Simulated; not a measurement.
**C2H6AlCl: rigid scan of one bond length from a Python script**

How does the energy of C2H6AlCl change as one bond is stretched? The task is a rigid scan of one bond length, for C2H6AlCl. SMILES: [CH3][AlH][CH2]Cl.

Computed with the Python package of the program. Level of theory: B3LYP/cc-pVDZ.

## 1. The system

Bond lengths: C1–Al2 1.929 Å, Al2–C3 1.963 Å, C3–Cl4 1.816 Å, C1–H5 1.124 Å, C1–H6 1.167 Å, C1–H7 1.109 Å, Al2–H8 1.565 Å, C3–H9 1.154 Å, C3–H10 1.124 Å. Angles (14 of 15 angles, heavy atoms first): C1–Al2–C3 119.0°, Al2–C3–Cl4 112.7°, C1–Al2–H8 121.6°, C3–Al2–H8 119.4°, Al2–C1–H5 113.5°, Al2–C1–H6 111.4°, Al2–C1–H7 111.6°, Al2–C3–H9 110.5°, Al2–C3–H10 111.3°, Cl4–C3–H9 108.3°, Cl4–C3–H10 109.2°, H5–C1–H6 106.7°, H5–C1–H7 107.9°, H6–C1–H7 105.3°.

The script holds or builds the structure itself.

## 2. Script

The input, c2h6alcl_scan.py:

```python
"""Potential curve of C2H6AlCl along one bond."""

import dft
import numpy as np

geometry_ang = [
    ("C", (-1.499, 0.3323, -0.7009)),
    ("Al", (-0.2646, -0.6137, 0.4396)),
    ("C", (1.5914, 0.0145, 0.562)),
    ("Cl", (2.4428, 0.005, -1.042)),
    ("H", (-1.179, 0.3662, -1.7774)),
    ("H", (-1.6346, 1.4394, -0.3562)),
    ("H", (-2.5136, -0.1128, -0.6614)),
    ("H", (-0.6983, -1.8862, 1.2411)),
    ("H", (2.1933, -0.6431, 1.2949)),
    ("H", (1.6448, 1.0473, 1.0033)),
]
system = dft.Crystal.molecule()
for symbol, xyz in geometry_ang:
    system = system.atom(symbol, xyz)

symbols = [site.symbol for site in system.cartesian_sites]
start = np.array([site.position_ang for site in system.cartesian_sites])
axis = (start[5] - start[0]) / np.linalg.norm(start[5] - start[0])
moving = [5]
lengths, energies = [1.027, 1.074, 1.121, 1.167, 1.214, 1.261, 1.308, 1.378], []
for length in lengths:
    xyz = start.copy()
    xyz[moving] += (length - np.linalg.norm(start[5] - start[0])) * axis
    point = dft.Crystal.molecule()
    for symbol, place in zip(symbols, xyz):
        point = point.atom(symbol, place.tolist())
    setup = (
        point.calculation()
        .basis(gaussian="cc-pVDZ")
        .functional("b3lyp")
    )
    r = setup.run().report
    energies.append(r["free_energy_ev"])
    print(f"r = {length:6.3f} A  E = {energies[-1]:.5f} eV  <S^2> = {abs(r['mean_field']['state']['spin_squared']):.3f}")

# quartic fit about the minimum
fit = np.polynomial.Polynomial.fit(lengths, np.array(energies) - min(energies), 4).convert()
roots = [r.real for r in fit.deriv().roots() if abs(r.imag) < 1e-9 and fit.deriv(2)(r.real) > 0]
r_e = min(roots, key=lambda r: abs(r - lengths[int(np.argmin(energies))]))
print(f"minimum of the fit at {r_e:.4f} A, force constant {fit.deriv(2)(r_e):.2f} eV/A^2")
```

## 3. Running it

Run with:

```console
> python c2h6alcl_scan.py
```

The log of the run:

```text
r =  1.027 A  E = -21292.28670 eV  <S^2> = 0.000
r =  1.074 A  E = -21292.38780 eV  <S^2> = 0.000
r =  1.121 A  E = -21292.40325 eV  <S^2> = 0.000
r =  1.167 A  E = -21292.35512 eV  <S^2> = 0.000
r =  1.214 A  E = -21292.25711 eV  <S^2> = 0.000
r =  1.261 A  E = -21292.12228 eV  <S^2> = 0.000
r =  1.308 A  E = -21291.96049 eV  <S^2> = 0.000
r =  1.378 A  E = -21291.68573 eV  <S^2> = 0.000
minimum of the fit at 1.1073 A, force constant 32.00 eV/A^2
```

It took 27 s on 1 thread of Arm Neoverse V1, shared host; peak memory 0.25 GiB.

## 4. What each run gave

The 8 runs, in the order started:

```
run  distance (Å)  energy from run 3 (eV)  SCF cycles  CPU time (s)
  1          1.03                  0.1166          17           3.3
  2          1.07                  0.0154          17           3.3
  3          1.12                  0.0000          17           3.3
  4          1.17                  0.0481          17           3.3
  5          1.21                  0.1461          17           3.3
  6          1.26                  0.2810          17           3.3
  7          1.31                  0.4428          17           3.3
  8          1.38                  0.7175          17           3.3
```

## 5. What came out

| quantity | value |
| --- | --- |
| bond length at the fit's minimum | 1.1073 Å |
| runs compared | 8 |
| range of energy | 0.718 eV |
| lowest point, distance (Å) | 1.12 |

**Reading.** The lowest point, at 1.12, lies inside the range. The ends stand 0.117 and 0.718 eV above it. The distance scanned is the script's pair 0, 5. The rest of the molecule is held rigid at a force-field or estimated start geometry, and the basis set is modest; single-reference methods fail as a bond breaks. b3lyp holds the VWN-RPA fit, as in Gaussian; the form of ORCA and Turbomole is b3lyp5. The orbitals are restricted, so S² is zero by construction.
